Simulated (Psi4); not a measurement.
**PBE0/6-31G(d) (spherical functions) run of C3H7B (SMILES C=CBC)**

Aim: the vertical ionisation energy of C3H7B at PBE0/6-31G* (spherical functions), from 2 runs. 

The results are computed with Psi4 1.11.

1 further run of the same task is left out (it didn't finish).

## Step 1: The structure to begin with

C3H7B has 11 atoms, charge 0, and is taken as a singlet. SMILES: `C=CBC`. The coordinates come from a PBE0-D4/def2-TZVP relaxation. This is one conformer, not always the lowest.

Bond lengths: C1–C2 1.337 Å, C2–B3 1.544 Å, B3–C4 1.560 Å, C1–H5 1.087 Å, C1–H6 1.087 Å, C2–H7 1.091 Å, B3–H8 1.203 Å, C4–H9 1.098 Å, C4–H10 1.090 Å, C4–H11 1.098 Å. Some angles: C1–C2–B3 121.1°, C2–B3–C4 121.9°, C1–C2–H7 117.6°, B3–C2–H7 121.2°, C2–C1–H5 123.0°, C2–C1–H6 120.6°, C2–B3–H8 116.7°, C4–B3–H8 121.5°, B3–C4–H9 109.7°, B3–C4–H10 115.5°.

## Step 2: A single-point energy at PBE0/6-31G(d) (spherical functions)

The input, c3h7b.py:

```python
import psi4

psi4.set_memory(2200000000)
psi4.set_num_threads(1)
psi4.set_output_file('psi4.out', False)

geom = psi4.geometry("""
0 1
C
C 1 1.336913
B 2 1.544058 1 121.14888
C 3 1.56038 2 121.8707 1 179.43695
H 1 1.086979 2 123.02449 3 -179.72302
H 1 1.086633 5 116.42518 2 -179.87537
H 2 1.090512 1 117.61317 6 179.93623
H 3 1.203028 2 116.65593 7 179.70962
H 4 1.09793 3 109.73541 8 -122.82646
H 4 1.08995 9 108.39568 3 -126.93287
H 4 1.097989 10 108.38955 9 112.9385
symmetry c1
""")

options = {'basis': '6-31G*', 'puream': True, 'e_convergence': 1e-09, 'd_convergence': 1e-08, 'scf_type': 'pk', 'dft_radial_points': 99, 'dft_spherical_points': 590}
psi4.set_options(options)

result, w = psi4.energy("PBE0", return_wfn=True)
psi4.oeprop(w, "MULLIKEN_CHARGES", "MAYER_INDICES", "QUADRUPOLE", title="PBE0")
print(f'total energy {result:.8f} hartree = {result * 27.211386:.5f} eV')
```

The run is started by

```
$ python c3h7b.py
```

psi4.out:

```text
[...]
  Running in c1 symmetry.
[...]
  Nuclear repulsion =   98.722262806250868
[...]
  Multiplicity = 1
[...]
  Nalpha       = 15
  Nbeta        = 15
[...]
    Number of basis functions: 70
[...]
   @RKS iter   1:  -142.87992665250772   -5.29073e-01   1.00778e-02 DIIS/ADIIS
[...]
   @RKS iter  11:  -143.15807415680317   -2.70006e-12   3.12016e-09 DIIS
[...]
    Orbital Energies [Eh]
    ---------------------
    Doubly Occupied:
       1A    -10.240797     2A    -10.209395     3A    -10.190297
       4A     -6.762172     5A     -0.785389     6A     -0.711124
       7A     -0.592930     8A     -0.501465     9A     -0.445469
      10A     -0.423397    11A     -0.402290    12A     -0.385959
      13A     -0.323439    14A     -0.312111    15A     -0.292817
[...]
  @RKS Final Energy:  -143.15807415680317
   => Energetics <=
    Nuclear Repulsion Energy =             98.7222628062508676
    One-Electron Energy =                -386.2509174357986694
    Two-Electron Energy =                 161.6461825587586532
    DFT Exchange-Correlation Energy =     -17.2756020860140147
    Empirical Dispersion Energy =           0.0000000000000000
    VV10 Nonlocal Energy =                  0.0000000000000000
    Total Energy =                       -143.1580741568031669
[...]
 Multipole Moments:
 ------------------------------------------------------------------------------------
     Multipole            Electronic (a.u.)      Nuclear  (a.u.)        Total (a.u.)
 ------------------------------------------------------------------------------------
 L = 1.  Multiply by 2.5417464519 to convert [e a0] to [Debye]
 Dipole X            :         -0.0190403            0.0222185            0.0031781
 Dipole Y            :          0.2869646            0.0247934            0.3117580
 Dipole Z            :         -1.4238346            1.3290870           -0.0947476
 Magnitude           :                                                    0.3258531
 L = 2.  Multiply by 1.3450342976 to convert [e a0^2] to [Debye ang]
 Quadrupole XX       :        -25.1934575            5.3920233          -19.8014342
 Quadrupole XY       :          0.1965054           -0.1987545           -0.0022490
[...]
  Mulliken Charges: (a.u.)
   Center  Symbol    Alpha    Beta     Spin     Total
       1     C     3.18017  3.18017  0.00000 -0.36033
       2     C     3.10066  3.10066  0.00000 -0.20132
       3     B     2.38761  2.38761  0.00000  0.22479
       4     C     3.35282  3.35282  0.00000 -0.70563
       5     H     0.41273  0.41273  0.00000  0.17454
       6     H     0.40780  0.40780  0.00000  0.18440
       7     H     0.42352  0.42352  0.00000  0.15296
       8     H     0.51276  0.51276  0.00000 -0.02551
       9     H     0.40691  0.40691  0.00000  0.18617
      10     H     0.40813  0.40813  0.00000  0.18374
      11     H     0.40690  0.40690  0.00000  0.18620
[...]
```

Standard output:

```text
total energy -143.15807416 hartree = -3895.52961 eV
```

It took 21 s on 1 thread of Intel Xeon Platinum 8259CL at 2.50GHz (Skylake/Cascade Lake), shared host; peak memory 1.4 GiB.

## Step 3: The doublet cation: energy and gradient at UPBE0/6-31G(d) (spherical functions)

The input, c3h7b.json:

```json
{
 "schema_name": "qcschema_input",
 "schema_version": 1,
 "molecule": {
  "schema_name": "qcschema_molecule",
  "schema_version": 2,
  "symbols": ["C", "C", "B", "C", "H", "H", "H", "H", "H", "H", "H"],
  "geometry": [-3.42267196, 0.74984333, 1.83322331, -1.78163379, -0.23564885, 0.18443727, 1.05219951, 0.45277838, 0.2808133, 2.99899536, -0.69711997, -1.61193638, -5.42672651, 0.29933262, 1.82320777, -2.78885781, 2.06490374, 3.27735202, -2.51541444, -1.54730775, -1.22548739, 1.69036002, 1.9229853, 1.89312763, 2.41866047, -0.27268748, -3.55816532, 4.94749197, -0.07691185, -1.36476021, 2.95118529, -2.76807083, -1.49326158],
  "molecular_charge": 1,
  "molecular_multiplicity": 2,
  "fix_symmetry": "c1"
 },
 "driver": "gradient",
 "model": {
  "method": "pbe0",
  "basis": "6-31G*"
 },
 "keywords": {
  "reference": "uks",
  "puream": true,
  "e_convergence": 1e-09,
  "d_convergence": 1e-08,
  "scf_type": "pk",
  "dft_radial_points": 99,
  "dft_spherical_points": 590,
  "maxiter": 100,
  "scf_properties": ["QUADRUPOLE", "DIPOLE", "LOWDIN_CHARGES"]
 }
}
```

The run is started by

```
$ psi4 --qcschema c3h7b.json -n 1 --memory 2200MB
```

stdout (excerpt; [...] marks lines left out):

```text
[...]
  Running in c1 symmetry.
[...]
  Nuclear repulsion =   98.722250636863905
[...]
  Multiplicity = 2
[...]
  Nalpha       = 15
  Nbeta        = 14
[...]
    Number of basis functions: 70
[...]
   @UKS iter   1:  -142.56337972034186   -2.12526e-01   8.66128e-03 DIIS/ADIIS
[...]
   @UKS iter  23:  -142.77841215595006   -2.24532e-12   4.92599e-09 DIIS
[...]
   @S^2 Observed:                7.553326156E-01
[...]
  @UKS Final Energy:  -142.77841215595006
   => Energetics <=
    Nuclear Repulsion Energy =             98.7222506368639046
    One-Electron Energy =                -378.8109022636489271
    Two-Electron Energy =                 154.3554747871502002
    DFT Exchange-Correlation Energy =     -17.0452353163152353
    Empirical Dispersion Energy =           0.0000000000000000
    VV10 Nonlocal Energy =                  0.0000000000000000
    Total Energy =                       -142.7784121559500363
[...]
 Multipole Moments:
[...]
  -Total Gradient:
     Atom            X                  Y                   Z
    ------   -----------------  -----------------  -----------------
       1        0.056721171871    -0.028483468827    -0.056261806474
       2       -0.026893225092     0.040586691612     0.049589950022
       3       -0.045435501261    -0.002245076836     0.009084849555
       4        0.003736908684     0.000860808747    -0.019727598094
       5        0.002788320247     0.001374239217    -0.000762170832
       6        0.000058294778    -0.003481631541    -0.001234970905
       7        0.001853809238    -0.004480551747     0.007082340020
       8        0.002980794715    -0.004085206017     0.002820618350
       9        0.004626186829    -0.001899331196     0.006662468707
      10       -0.000096104852    -0.001850041206    -0.000150427903
      11       -0.000340789543     0.003703670842     0.002896972595
[...]
```

Run time: 65 s. Hardware: 1 thread of Intel Xeon Platinum 8259CL at 2.50GHz (Skylake/Cascade Lake), shared host; peak memory 1.4 GiB.

## Step 4: What came out

Level: PBE0/6-31G* (spherical functions).

```
                                          quantity          value
                       singlet C3H7B: total energy  -143.15807 Eh
                      singlet C3H7B: dipole moment         0.83 D
                        singlet C3H7B: HOMO energy       -7.97 eV
                        singlet C3H7B: LUMO energy       -1.27 eV
                      singlet C3H7B: HOMO–LUMO gap        6.70 eV
                      doublet cation: total energy  -142.77841 Eh
doublet cation: HOMO energy (highest over α and β)      -14.18 eV
 doublet cation: LUMO energy (lowest over α and β)      -12.60 eV
                              doublet cation: ⟨S²⟩          0.755
          doublet cation: largest force on an atom     4.361 eV/Å
vertical ionisation energy (to the doublet cation)      10.331 eV
```

Removing an electron at fixed nuclei costs 10.33 eV (238 kcal/mol). The negative HOMO energy of the first species, 7.97 eV, lies 2.36 eV below that difference.
